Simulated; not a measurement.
# Rh20CO: the cost of one run

Program: an electronic-structure code. Level of theory: DFT PBE, scalar-relativistic, plane waves, PAW. These are calculated values, not measurements.

## Step 1: The starting structure

It takes space group P3m1 (No. 156, trigonal). The conventional cell has a = 5.378 Å, b = 5.378 Å, c = 27.783 Å, α = 90.00°, β = 90.00°, γ = 120.00°. Rh (site symmetry m) has 9 Rh at 2.69 Å as nearest neighbours. Rh (site symmetry 3m) has 9 Rh at 2.69 Å as nearest neighbours. Rh (site symmetry 3m) is surrounded by 12 Rh at 2.69 Å. Around Rh (site symmetry m) lie 12 Rh at 2.69 Å. Only part of the 12 independent sites is listed.

As a file:

```xyz
22
Lattice="5.3783 0.0000 0.0000 2.6891 4.6577 0.0000 0.0000 0.0000 27.7827" Properties=species:S:1:pos:R:3 pbc="T T T"
Rh    0.0000    0.0000    9.5000
Rh    1.3446    2.3289    9.5000
Rh    2.6891    0.0000    9.5000
Rh    4.0337    2.3289    9.5000
Rh    1.3446    0.7763   11.6957
Rh    2.6891    3.1051   11.6957
Rh    4.0337    0.7763   11.6957
Rh    5.3783    3.1051   11.6957
Rh    2.6891    1.5526   13.8913
Rh    4.0337    3.8814   13.8913
Rh    5.3783    1.5526   13.8913
Rh    6.7228    3.8814   13.8913
Rh    0.0000    0.0000   16.0870
Rh    1.3446    2.3289   16.0870
Rh    2.6891    0.0000   16.0870
Rh    4.0337    2.3289   16.0870
Rh    1.3446    0.7763   18.2827
Rh    2.6891    3.1051   18.2827
Rh    4.0337    0.7763   18.2827
Rh    5.3783    3.1051   18.2827
C     1.3446    0.7763   20.1327
O     1.3446    0.7763   21.3027
```

## Step 2: Relaxing the atoms: Rh20CO slab, no spin

Contents of input.yaml:

```yaml
crystal:
  lattice:
    - [5.3782541777, 0.0, 0.0]
    - [2.6891270889, 4.6577047459, 0.0]
    - [0.0, 0.0, 27.7826522949]
  atoms:
    - { symbol: Rh, position: [0.0, 0.0, 0.3419399955] }
    - { symbol: Rh, position: [0.0, 0.5, 0.3419399955] }
    - { symbol: Rh, position: [0.5, 0.0, 0.3419399955] }
    - { symbol: Rh, position: [0.5, 0.5, 0.3419399955] }
    - { symbol: Rh, position: [0.1666666667, 0.1666666667, 0.4209699977] }
    - { symbol: Rh, position: [0.1666666667, 0.6666666667, 0.4209699977] }
    - { symbol: Rh, position: [0.6666666667, 0.1666666667, 0.4209699977] }
    - { symbol: Rh, position: [0.6666666667, 0.6666666667, 0.4209699977] }
    - { symbol: Rh, position: [0.3333333333, 0.3333333333, 0.5] }
    - { symbol: Rh, position: [0.3333333333, 0.8333333333, 0.5] }
    - { symbol: Rh, position: [0.8333333333, 0.3333333333, 0.5] }
    - { symbol: Rh, position: [0.8333333333, 0.8333333333, 0.5] }
    - { symbol: Rh, position: [0.0, 0.0, 0.5790300023] }
    - { symbol: Rh, position: [0.0, 0.5, 0.5790300023] }
    - { symbol: Rh, position: [0.5, 0.0, 0.5790300023] }
    - { symbol: Rh, position: [0.5, 0.5, 0.5790300023] }
    - { symbol: Rh, position: [0.1666666667, 0.1666666667, 0.6580600045] }
    - { symbol: Rh, position: [0.1666666667, 0.6666666667, 0.6580600045] }
    - { symbol: Rh, position: [0.6666666667, 0.1666666667, 0.6580600045] }
    - { symbol: Rh, position: [0.6666666667, 0.6666666667, 0.6580600045] }
    - { symbol: C, position: [0.1666666667, 0.1666666667, 0.7246483194] }
    - { symbol: O, position: [0.1666666667, 0.1666666667, 0.7667609294] }
scf:
  occupations: { method: gaussian, width: 0.1 }
output:
  forces: true
  stress: false
  efg: {}
  write_density: true
  write_potential: true
  elf: true
  volumetric_format: npy
hamiltonian:
  xc: pbe
efield:
  axis: 3
  dipole_correction: true
kpoints:
  mp_grid: { grid: [8, 8, 1] }
relax:
  f_tol: 0.01
```

The run is started by

```console
> dft run input.yaml --threads 8 --pin off --max-ram 20480MiB --backend cpu --events-out ev --progress --plain --runs-dir out
```

**Question.** How long does this run take on 8 threads of Intel Xeon Platinum 8488C (Sapphire Rapids), shared host, and how much memory does it need?

About 94 s, with a peak of 6 GiB.
